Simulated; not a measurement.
# Sc3NbO2: from a guess to a relaxed structure, part 2 of 2

The task: take a trial cell of Sc3NbO2 to zero force and stress.

DFT PBE, scalar-relativistic, plane waves, PAW. Earlier steps stand in the parts before.

**4. Relaxation on the finer mesh**

The end of the coarse run is made exact in the group found at a tolerance of 0.06 Å and reduced to its primitive cell. The moments had died out, so spin is switched off.

File input.yaml:

```yaml
crystal:
  lattice:
    - [6.0994831126, 0.0, 0.0]
    - [-3.0497415563, 5.2823073255, 0.0]
    - [0.0, 0.0, 2.7724660468]
  atoms:
    - { symbol: Sc, position: [0.5, 0.5, 0.0] }
    - { symbol: Sc, position: [0.5, 0.0, 0.0] }
    - { symbol: Sc, position: [0.0, 0.5, 0.0] }
    - { symbol: Nb, position: [0.0, 0.0, 0.5] }
    - { symbol: O, position: [0.6666666667, 0.3333333333, 0.5] }
    - { symbol: O, position: [0.3333333333, 0.6666666667, 0.5] }
basis:
  ecutwfc: 420
kpoints:
  mp_grid: { grid: [6, 6, 14] }
hamiltonian:
  xc: pbe
scf:
  occupations: { method: gaussian, width: 0.1 }
output:
  forces: true
  stress: true
  eigenvalues: true
  write_density: true
  write_potential: true
  elf: true
  volumetric_format: npy
relax:
  adjacent_minimum: "off"
  f_tol: 0.01
  max_steps: 80
  cell: { stress_tol: 0.05 }
```

Command:

```console
dft run input.yaml --threads 1 --pin off --max-ram 2560MiB --backend cpu --events-out ev --progress --plain --runs-dir out
```

Output:

```text
Warning: RAYON_NUM_THREADS=1 ignored (pool sized by the plan → 1); use --threads N
Engine: dft, x86_64-unknown-linux-gnu
Pseudopotentials: kind: paw
Pseudopotential: Sc, paw, valence charge 11, recommended cutoff 420 eV (normal), Sc.paw
Pseudopotential: Nb, paw, valence charge 13, recommended cutoff 420 eV (normal), Nb.paw
Pseudopotential: O, paw, valence charge 6, recommended cutoff 420 eV (normal), O.paw
Functional definition: PBE
  parameter kappa = 0.804
  parameter beta = 0.06672455060314922
  exchange = pbe_x(kappa = kappa, mu = beta*pi^2/3)
  correlation = pbe_c(beta = beta)
Crystal: 6 atoms, lattice volume = 89.327 Å³
Basis set: ecut = 420 eV, 1755 PW (Γ), exchange–correlation on 90×90×40 points (8 copies of the dense FFT grid, shifted against one another)
Bands: 35, of which v1, the nominal top of the filled ones, is band 29 counted from 1 (28 counted from 0)
Symmetry: 24 space group operations
Space group: P6/mmm (ITA 191), of the structure as read, at distance tolerance 4.5e-5 Å
k-points: 56 of 504
Non-local potential: Sc, projectors of the file, l = 0: 3, l = 1: 2, l = 2: 3, l = 3: 1
Non-local potential: Nb, projectors of the file, l = 0: 3, l = 1: 2, l = 2: 2, l = 3: 1
Non-local potential: O, projectors of the file, l = 0: 2, l = 1: 2, l = 2: 1
PAW form: soft (Blöchl's): semilocal exchange-correlation on the pseudo side does not see the compensation charge
PAW one-centre angular grid: Sc, 590 points (default); XC on 64 Gauss nodes
PAW one-centre angular grid: Nb, 590 points (default); XC on 64 Gauss nodes
PAW one-centre angular grid: O, 110 points (default); XC on 64 Gauss nodes
Initial density: superposition of atomic densities (neutral atoms: chi_scale 0, normalization atom), corrected by the library's trained network
Initial wavefunctions: pseudopotential atomic-orbital guess
Functional: x = pbe(κ = 0.804, μ = 0.2195149727645171), c = pbe(β = 0.06672455060314922)
SCF iter   1: F=—  HF=-12099.030590 eV  |F-HF|=—  |Δ(HF+E_count)|=         —  Δρ=1.20e-2  dr2=2.87e-1  ethr=1.77e-3  ⟨swp⟩=4.7  Hψ=7306  notcnv=0
preconditioner: auto → Kerker (q_TF=auto, 2.539 Å⁻¹)  [metal: Δε(μ)=0.002 eV  Ē_g=7.332 eV  σ=0.100 eV  W_gap=0.01  n_scr=20 (ndim 8)  ℏωp=20.0 eV  f_vac=0.000  D(μ)=7.55/eV (n_scr^D=98)]
SCF iter   2: F=—  HF=-12099.005523 eV  |F-HF|=—  |Δ(HF+E_count)|=   2.51e-2  Δρ=5.94e-3  dr2=7.31e-2  ethr=4.95e-4  ⟨swp⟩=1.0  Hψ=2408  notcnv=0  defer=1
SCF iter   3: F=—  HF=-12098.997606 eV  |F-HF|=—  |Δ(HF+E_count)|=   7.92e-3  Δρ=1.09e-3  dr2=8.82e-4  ethr=1.26e-4  ⟨swp⟩=1.9  Hψ=2052  notcnv=0  defer=2
SCF iter   4: F=—  HF=-12098.997621 eV  |F-HF|=—  |Δ(HF+E_count)|=   1.47e-5  Δρ=2.38e-4  dr2=6.96e-5  ethr=1.52e-6  ⟨swp⟩=2.2  Hψ=2588  notcnv=0  defer=2
SCF iter   5: F=—  HF=-12098.997535 eV  |F-HF|=—  |Δ(HF+E_count)|=   8.61e-5  Δρ=6.93e-5  dr2=4.71e-6  ethr=1.20e-7  ⟨swp⟩=1.8  Hψ=2818  notcnv=0  defer=4
SCF iter   6: F=—  HF=-12098.997535 eV  |F-HF|=—  |Δ(HF+E_count)|=   1.20e-8  Δρ=1.60e-5  dr2=1.85e-7  ethr=8.13e-9  ⟨swp⟩=2.0  Hψ=2480  notcnv=0  defer=4
SCF iter   7: F=-12098.997535 eV  HF=-12098.997535 eV  |F-HF|=1.22e-8  |Δ(HF+E_count)|=   3.33e-8  Δρ=4.55e-6  dr2=1.83e-8  ethr=1.72e-10  ⟨swp⟩=11.4  Hψ=11802  notcnv=0
SCF 1 converged in 7 iterations: F = -12098.997535 eV  dr2 = 1.83e-8
relax step   1: F+E_penalty+E_count = -12098.99753474 eV  Δ(F+E_penalty+E_count) = +0.000e0 eV  max|allowed force component| = 1.156e-18 eV/Å  Δτ_max = 0.0000 Å  P = -0.009 GPa  Ω = 89.327 Å³  (7 SCF iters, dr2 threshold 1.00e-7 eV, accepted)
Crystal: 6 atoms, lattice volume = 89.430 Å³
Initial density: handed on by an earlier stage of this run
Initial wavefunctions: those handed on with the density
iter 1 solved again at ethr=5.84e-7 eV; its pass at ethr=3.10e-3 eV (dr2=3.39e-4 eV) is discarded
SCF iter   1: F=—  HF=-12098.997765 eV  |F-HF|=—  |Δ(HF+E_count)|=         —  Δρ=5.82e-4  dr2=3.76e-4  ethr=5.84e-7  ⟨swp⟩=2.3  Hψ=9614  notcnv=0
preconditioner: auto → Kerker (q_TF=auto, 2.538 Å⁻¹)  [metal: Δε(μ)=0.006 eV  Ē_g=7.321 eV  σ=0.100 eV  W_gap=0.04  n_scr=20 (ndim 8)  ℏωp=20.0 eV  f_vac=0.000  D(μ)=8.64/eV (n_scr^D=104)]
SCF iter   2: F=—  HF=-12098.997630 eV  |F-HF|=—  |Δ(HF+E_count)|=   1.35e-4  Δρ=3.19e-4  dr2=1.22e-4  ethr=5.84e-7  ⟨swp⟩=1.1  Hψ=1989  notcnv=0
SCF iter   3: F=—  HF=-12098.997598 eV  |F-HF|=—  |Δ(HF+E_count)|=   3.24e-5  Δρ=1.11e-4  dr2=1.40e-5  ethr=2.10e-7  ⟨swp⟩=1.6  Hψ=2287  notcnv=0
SCF iter   4: F=—  HF=-12098.997595 eV  |F-HF|=—  |Δ(HF+E_count)|=   3.23e-6  Δρ=3.45e-5  dr2=9.96e-7  ethr=2.42e-8  ⟨swp⟩=2.0  Hψ=2585  notcnv=0
iter 5 did not close the SCF: its close was put off for the readings that it lacked (scf_convergence_deferred on its scf_iter line)
SCF iter   5: F=-12098.997594 eV  HF=-12098.997594 eV  |F-HF|=1.14e-8  |Δ(HF+E_count)|=   7.51e-8  Δρ=8.73e-6  dr2=3.88e-8  ethr=1.72e-9  ⟨swp⟩=2.8  Hψ=3108  notcnv=0
SCF iter   6: F=-12098.997595 eV  HF=-12098.997595 eV  |F-HF|=3.97e-10  |Δ(HF+E_count)|=   1.86e-8  Δρ=2.01e-6  dr2=2.39e-9  ethr=6.69e-11  ⟨swp⟩=4.9  Hψ=10032  notcnv=0
SCF 2 converged in 6 iterations: F = -12098.997595 eV  dr2 = 2.39e-9
relax step   2: F+E_penalty+E_count = -12098.99759451 eV  Δ(F+E_penalty+E_count) = -5.976e-5 eV  max|allowed force component| = 5.782e-18 eV/Å  Δτ_max = 0.0000 Å  P = -0.095 GPa  Ω = 89.430 Å³  energy of the carried Pulay correction = -1.925e-4 eV  (6 SCF iters, dr2 threshold 5.81e-7 eV, accepted)
Crystal: 6 atoms, lattice volume = 89.362 Å³
iter 1 solved again at ethr=9.14e-8 eV; its pass at ethr=3.10e-3 eV (dr2=5.30e-5 eV) is discarded
SCF iter   1: F=—  HF=-12098.997992 eV  |F-HF|=—  |Δ(HF+E_count)|=         —  Δρ=2.23e-4  dr2=5.69e-5  ethr=9.14e-8  ⟨swp⟩=2.2  Hψ=9507  notcnv=0
preconditioner: auto → Kerker (q_TF=auto, 2.539 Å⁻¹)  [metal: Δε(μ)=0.003 eV  Ē_g=7.320 eV  σ=0.100 eV  W_gap=0.02  n_scr=20 (ndim 8)  ℏωp=20.0 eV  f_vac=0.000  D(μ)=8.55/eV (n_scr^D=104)]
SCF iter   2: F=—  HF=-12098.997908 eV  |F-HF|=—  |Δ(HF+E_count)|=   8.40e-5  Δρ=1.24e-4  dr2=1.87e-5  ethr=9.14e-8  ⟨swp⟩=1.1  Hψ=1979  notcnv=0
SCF iter   3: F=—  HF=-12098.997903 eV  |F-HF|=—  |Δ(HF+E_count)|=   5.01e-6  Δρ=4.19e-5  dr2=2.04e-6  ethr=3.23e-8  ⟨swp⟩=1.6  Hψ=2215  notcnv=0
SCF iter   4: F=—  HF=-12098.997903 eV  |F-HF|=—  |Δ(HF+E_count)|=   4.83e-7  Δρ=1.33e-5  dr2=1.40e-7  ethr=3.52e-9  ⟨swp⟩=2.0  Hψ=2602  notcnv=0
iter 5 did not close the SCF: its close was put off for the readings that it lacked (scf_convergence_deferred on its scf_iter line)
SCF iter   5: F=-12098.997903 eV  HF=-12098.997903 eV  |F-HF|=1.94e-9  |Δ(HF+E_count)|=   1.14e-8  Δρ=3.38e-6  dr2=5.53e-9  ethr=2.41e-10  ⟨swp⟩=2.2  Hψ=2611  notcnv=0
SCF iter   6: F=-12098.997903 eV  HF=-12098.997903 eV  |F-HF|=5.46e-11  |Δ(HF+E_count)|=   2.70e-9  Δρ=7.81e-7  dr2=3.47e-10  ethr=9.54e-12  ⟨swp⟩=4.0  Hψ=9711  notcnv=0
SCF 3 converged in 6 iterations: F = -12098.997903 eV  dr2 = 3.47e-10
relax step   3: F+E_penalty+E_count = -12098.99790258 eV  Δ(F+E_penalty+E_count) = -3.081e-4 eV  max|allowed force component| = 4.626e-18 eV/Å  Δτ_max = 0.0000 Å  P = -0.020 GPa  Ω = 89.362 Å³  energy of the carried Pulay correction = -6.677e-5 eV  (6 SCF iters, dr2 threshold 1.37e-7 eV, accepted)
Initial wavefunctions: pseudopotential atomic-orbital guess (no wavefunctions were taken with the density)
iter 1 solved again at ethr=1.28e-7 eV; its pass at ethr=3.10e-3 eV (dr2=7.43e-5 eV) is discarded
SCF iter   1: F=—  HF=-12098.997951 eV  |F-HF|=—  |Δ(HF+E_count)|=         —  Δρ=4.38e-5  dr2=4.93e-8  ethr=1.28e-7  ⟨swp⟩=3.3  Hψ=11983  notcnv=1
preconditioner: auto → Kerker (q_TF=auto, 2.539 Å⁻¹)  [metal: Δε(μ)=0.003 eV  Ē_g=7.322 eV  σ=0.100 eV  W_gap=0.02  n_scr=20 (ndim 8)  ℏωp=20.0 eV  f_vac=0.000  D(μ)=8.56/eV (n_scr^D=104)]
SCF iter   2: F=—  HF=-12098.997883 eV  |F-HF|=—  |Δ(HF+E_count)|=   6.78e-5  Δρ=2.22e-5  dr2=1.28e-8  ethr=8.49e-11  ⟨swp⟩=2.2  Hψ=3513  notcnv=0
SCF iter   3: F=—  HF=-12098.997885 eV  |F-HF|=—  |Δ(HF+E_count)|=   1.78e-6  Δρ=8.69e-7  dr2=3.93e-10  ethr=2.21e-11  ⟨swp⟩=2.0  Hψ=2457  notcnv=0
iter 4 did not close the SCF: its close was put off for the readings that it lacked (scf_convergence_deferred on its scf_iter line)
SCF iter   4: F=-12098.997885 eV  HF=-12098.997885 eV  |F-HF|=2.91e-11  |Δ(HF+E_count)|=  2.47e-10  Δρ=2.68e-7  dr2=4.06e-11  ethr=1.00e-12  ⟨swp⟩=2.0  Hψ=2417  notcnv=0
iter 5 did not close the SCF: its close was put off for the readings that it lacked (scf_convergence_deferred on its scf_iter line)
SCF iter   5: F=-12098.997885 eV  HF=-12098.997885 eV  |F-HF|=1.82e-12  |Δ(HF+E_count)|=  4.18e-11  Δρ=8.60e-8  dr2=7.10e-12  ethr=1.00e-12  ⟨swp⟩=1.0  Hψ=1960  notcnv=0
iter 6 did not close the SCF: its close was put off for the readings that it lacked (scf_convergence_deferred on its scf_iter line)
SCF iter   6: F=-12098.997885 eV  HF=-12098.997885 eV  |F-HF|=1.82e-12  |Δ(HF+E_count)|=  1.82e-12  Δρ=3.08e-8  dr2=5.86e-13  ethr=1.00e-12  ⟨swp⟩=1.0  Hψ=1960  notcnv=0
iter 7 did not close the SCF: its close was put off for the readings that it lacked (scf_convergence_deferred on its scf_iter line)
SCF iter   7: F=-12098.997885 eV  HF=-12098.997885 eV  |F-HF|=0.00e0  |Δ(HF+E_count)|=  3.64e-12  Δρ=1.24e-8  dr2=5.64e-14  ethr=1.00e-12  ⟨swp⟩=1.0  Hψ=1960  notcnv=0
SCF iter   8: F=-12098.997885 eV  HF=-12098.997885 eV  |F-HF|=3.64e-12  |Δ(HF+E_count)|=  3.64e-12  Δρ=2.88e-9  dr2=3.42e-15  ethr=1.00e-12  ⟨swp⟩=2.5  Hψ=5784  notcnv=0
SCF 4 converged in 8 iterations: F = -12098.997885 eV  dr2 = 3.42e-15
relax step   4: F+E_penalty+E_count = -12098.99788459 eV  Δ(F+E_penalty+E_count) = +1.799e-5 eV  max|allowed force component| = 2.313e-18 eV/Å  Δτ_max = 0.0000 Å  P = -0.019 GPa  Ω = 89.362 Å³  stress off target by 3.05e-2 GPa  SCF on the basis re-selected at this cell (its energy is not comparable with the rows above)  (8 SCF iters)
basis re-selected at this cell: Δ(F+E_penalty+E_count) = +1.799e-5 eV, ΔP = +0.001 GPa vs the last step (what re-selecting the basis moved, of the pressure what is left beyond the Pulay correction that the steps carried, after the strain that the cell walked since its last selection, with what the two solves' SCF thresholds leave and, on support functions, any second-order correction that the steps lacked; it is no measure of the basis error at this ecutwfc). This SCF's stress stands 3.05e-2 GPa from its target on what of the cell is left free (relax.cell.stress_tol is 5.00e-2 GPa) and its largest allowed force component is 2.31e-18 eV/Å (relax.f_tol is 1.00e-2 eV/Å): within both
SCF converged after 8 iterations
Free energy (F): -12098.997885 eV
Harris-Foulkes:  -12098.997885 eV  (|F-HF|=3.64e-12)
Internal energy: -12098.955070 eV  (E = F + TS)
E sigma→0 (E₀):  -12098.976477 eV
Entropy (-TS):   -0.042815 eV (-7.136 meV/atom)
Fermi energy:    13.336614 eV
--- Per-component energies (eV) ---
  E_band       = -481.566124
  E_kinetic    = 1537.062699
  E_local      = -3651.451824  (includes V_loc(G=0)·N_el)
  E_nonlocal   = 465.697246
  E_hartree    = 1244.516559
  E_xc         = -639.603650
  E_vxc        = -793.605427  (∫ρ·V_xc dr)
  E_paw        = -6256.816189  (= ΣΔE_a)
  E_vpaw       = -528.306825  (= ΣTr[D̂ρ^β])
  E_aug_tail   = 0.004888  (compensation charges beyond the density's cutoff)
  E_ewald      = -4798.364798
  E_smearing   = -0.042815  (= −TS)
  E_closure    = 0.000000  (closes the sum)
  Σ components = -12098.997885   (vs F -12098.997885, Δ=0.00e0)
--- Forces (eV/Å), atoms counted from 1 ---
  atom   1  Sc     0.00000000     0.00000000     0.00000000
  atom   2  Sc    -0.00000000     0.00000000     0.00000000
  atom   3  Sc     0.00000000     0.00000000     0.00000000
  atom   4  Nb     0.00000000     0.00000000     0.00000000
  atom   5  O      0.00000000     0.00000000     0.00000000
  atom   6  O      0.00000000    -0.00000000     0.00000000
  max |Σ_I F_I| component: 2.02e-18 eV/Å
--- Stress (GPa, compression-positive) ---
       -0.013296      -0.000000       0.000000
       -0.000000      -0.013296       0.000000
        0.000000       0.000000      -0.030534
  P = ⅓ Tr σ = -0.0190 GPa (-0.190 kbar)
--- Band table (eV; the first three rows and the last of 56) ---
  k-point 0: bands = ["-41.0757", "-36.2760", "-36.1968", "-36.1968", "-17.1434", "-17.1434", "-16.5337", "-15.6691", "-14.9846", "-14.9846", "-14.6893", "-14.6893", "-14.6150", "-14.4896", "-14.4217", "-14.4217", "-6.8688", "-5.8176", "6.5492", "6.5492", "8.1839", "8.1839", "8.3069", "9.0388", "9.4587", "11.5988", "12.2836", "12.2836", "12.7457", "13.3733", "13.3733", "14.6460", "14.6460", "15.9180", "15.9180"]
  k-point 1: bands = ["-41.0684", "-36.2690", "-36.1902", "-36.1902", "-17.1357", "-17.1357", "-16.5962", "-15.6498", "-14.9775", "-14.9775", "-14.6843", "-14.6843", "-14.6101", "-14.5511", "-14.4703", "-14.4703", "-6.8118", "-5.8464", "6.6321", "6.6321", "8.1182", "8.1182", "8.2498", "9.0975", "9.2167", "11.8113", "12.3458", "12.3458", "12.9876", "13.4893", "13.4893", "14.4375", "14.4375", "15.7748", "15.7748"]
  k-point 2: bands = ["-41.0479", "-36.2494", "-36.1719", "-36.1719", "-17.1142", "-17.1142", "-16.7687", "-15.5947", "-14.9577", "-14.9577", "-14.7196", "-14.6702", "-14.6702", "-14.6051", "-14.6051", "-14.5964", "-6.6527", "-5.9285", "6.8658", "6.8658", "7.9375", "7.9375", "8.0970", "8.3951", "9.5626", "12.3891", "12.5246", "12.5246", "13.6076", "13.8082", "13.8082", "13.9466", "13.9466", "15.3271", "15.3271"]
  k-point 55: bands = ["-40.9262", "-36.0979", "-36.0979", "-36.0630", "-17.7164", "-16.9900", "-16.9900", "-15.4827", "-15.4827", "-15.3523", "-15.0027", "-15.0027", "-14.7256", "-14.6979", "-14.5994", "-14.5994", "-6.0788", "-6.0788", "6.3630", "6.3630", "7.2790", "7.6313", "7.6313", "7.8152", "11.3274", "11.3274", "12.6875", "13.2195", "13.2195", "14.4023", "14.4914", "15.3905", "15.3905", "15.5804", "15.5804"]
--- Relaxed structure (3 steps of the walk, 3 accepted, 1 SCFs on fresh bases) ---
  F+E_penalty+E_count = -12098.99788459 eV   max|allowed force component| = 2.313e-18 eV/Å   (the final SCF, on the basis selected at the relaxed cell)
  cell:  # Å, volume = 89.3616 Å³
    - [6.106973020926254, 0.0, 0.0]
    - [-3.053486510463127, 5.2887937763483315, 0.0]
    - [0.0, 0.0, 2.766738328771156]
  atoms:
    - { symbol: Sc, position: [0.49999999999999994, 0.49999999999999994, 0.0] }
    - { symbol: Sc, position: [0.49999999999999994, 5.0638907123665035e-37, 0.0] }
    - { symbol: Sc, position: [0.0, 0.49999999999999994, 0.0] }
    - { symbol: Nb, position: [-4.4062133003710454e-36, -4.8106961767481624e-36, 0.4999999999999999] }
    - { symbol: O, position: [0.6666666666666666, 0.33333333333333326, 0.4999999999999999] }
    - { symbol: O, position: [0.33333333333333326, 0.6666666666666666, 0.4999999999999999] }
```

Run time: 44 s. Hardware: 1 thread of Intel Xeon at 2.70GHz, shared host; peak memory 0.5 GiB.

The steps of the relaxation:

| step | energy from step 1 (eV/cell) | largest force component (eV/Å) | pressure (GPa) | volume (Å³) |
| --- | --- | --- | --- | --- |
| 1 | 0.0000 | 0.0000 | -0.01 | 89.33 |
| 2 | -0.0001 | 0.0000 | -0.09 | 89.43 |
| 3 | -0.0004 | 0.0000 | -0.02 | 89.36 |
| 4 | -0.0004 | 0.0000 | -0.02 | 89.36 |

Step 1 is the start. Step 4 repeats the geometry before it on a plane-wave basis chosen anew for that cell, so its energy need not be comparable with the rows above.

|  | before | after | change |
| --- | --- | --- | --- |
| a (Å) | 6.099 | 6.107 | +0.1 % |
| b (Å) | 6.099 | 6.107 | +0.1 % |
| c (Å) | 2.772 | 2.767 | -0.2 % |
| volume (Å³/atom) | 14.89 | 14.89 | 0.0 % |
| shortest distance (Å) | 2.241 | 2.241 | 0.0 % |
| space group (0.01 Å) | P6/mmm | P6/mmm | same |

Forces and stress were held to the start's 24 operations: a distortion of lower symmetry was not tested.

Density in a lattice plane of the grid's cell (edges 6.11 and 6.11 Å, at 0.500 of the third edge), which holds Nb and O.

Values in e/Å³, 12 rows by 12 columns:
```
4.21 1.22 0.20 0.12 0.12 0.18 0.18 0.12 0.12 0.20 1.09 4.17
0.59 0.20 0.12 0.14 0.35 0.62 0.33 0.13 0.12 0.20 0.56 1.09
0.16 0.12 0.14 0.56 2.98 2.87 0.54 0.13 0.12 0.16 0.20 0.20
0.12 0.12 0.35 2.98 7.30 2.91 0.36 0.12 0.12 0.12 0.12 0.12
0.13 0.18 0.62 2.87 2.91 0.62 0.18 0.13 0.12 0.13 0.13 0.12
0.15 0.18 0.33 0.54 0.36 0.18 0.16 0.18 0.36 0.54 0.33 0.18
0.13 0.12 0.13 0.13 0.12 0.13 0.18 0.62 2.91 2.87 0.62 0.18
0.12 0.12 0.12 0.12 0.12 0.12 0.36 2.91 7.30 2.98 0.35 0.12
0.16 0.20 0.20 0.16 0.12 0.13 0.54 2.87 2.98 0.56 0.14 0.12
0.59 1.09 0.56 0.20 0.12 0.13 0.33 0.62 0.35 0.14 0.12 0.20
4.21 4.17 1.09 0.20 0.12 0.12 0.18 0.18 0.12 0.12 0.20 1.22
4.30 4.21 0.59 0.16 0.12 0.13 0.15 0.13 0.12 0.16 0.59 4.21
```
Columns run along the first of these edges and rows up along the second, over one cell in 12 and 12 even steps from the bottom left corner. Atoms in the plane (fractional): Nb at (1.00, 1.00), O at (0.67, 0.33), O at (0.33, 0.67).

ELF in the same plane.

Ten even steps from ' ' (0.06) to '@' (0.82):
```
++%%%%==..::==--..            ::--==::::++@@%%++
@@##==..::--::........::......::----..::++%%@@@@
++--..::::::....--++****==::....::::..::==**####
..::::::::..::++%%@@@@@@**--....::--::..::::::::
--==--::..--##@@@@@@@@@@##--..::--==--::....::::
==--::..--##@@%%++**@@@@**::..::--====--::::--==
::....::**@@@@++--##@@%%==......::--::::::::----
    ..--%%@@@@%%%%@@@@++..    ..................
    ..==##@@@@@@@@%%++..        ..::::::::..    
    ..--++**##**++--..      ..--++**##**++--..  
      ..::::::::..        ..++%%@@@@@@@@##==..  
  ..................    ..++@@@@%%%%@@@@%%--..  
::----::::::::--::......==%%@@##--++@@@@**::....
====--::::--====--::..::**@@@@**++%%@@##--..::--
--::::....::--==--::..--##@@@@@@@@@@##--..::--==
..::::::::..::--::....--**@@@@@@%%++::..::::::::
++####**==::..::::....::==****++--....::::::..--
@@@@@@%%++::..----::......::........::--::..==##
++++%%@@++::::==--::            ..--==::..==%%%%
  ==%%%%--::--==--..          ..--==--::--%%%%==
```
Columns run along the first of these edges and rows up along the second, over one cell in 24 and 20 even steps from the bottom left corner. Atoms in the plane (fractional): Nb at (1.00, 1.00), O at (0.67, 0.33), O at (0.33, 0.67).

Both are smooth fields of the valence electrons: close to the nuclei they are not physical.

Maxima of ELF outside the ion cores: 0.83 in the shell around O, 0.6 Å from O; 0.62 between the atoms, 1.8 Å from Sc.

**5. Results**

This closing draws on all 2 parts. Changes of volume or cell count from the first structure of part 1.

| quantity | value |
| --- | --- |
| symmetry at the end (tolerance 0.05 Å) | space group P6/mmm (No. 191) |
| conventional cell | a = 6.107 Å, b = 6.107 Å, c = 2.767 Å, α = 90.00°, β = 90.00°, γ = 120.00° |
| volume | 14.89 Å³/atom |
| energy over the elements (uncorrected; H, N, O, F and Cl as molecules) | -1.55 eV/atom |
| gap on the mesh | none (metal) |

In words: The symmetry goes from space group P6mm (No. 183) to space group P6/mmm (No. 191), and the volume per atom grows by 7.3 % from the first guess. A negative formation energy is needed for stability but isn't enough; other structures and compounds were not set against it here. No finished test with a distortion of lower symmetry is shown, so the end may be a saddle point. Some metallic runs here have no spin polarisation while others do, so their energies compare only roughly. Other magnetic orders were not searched.
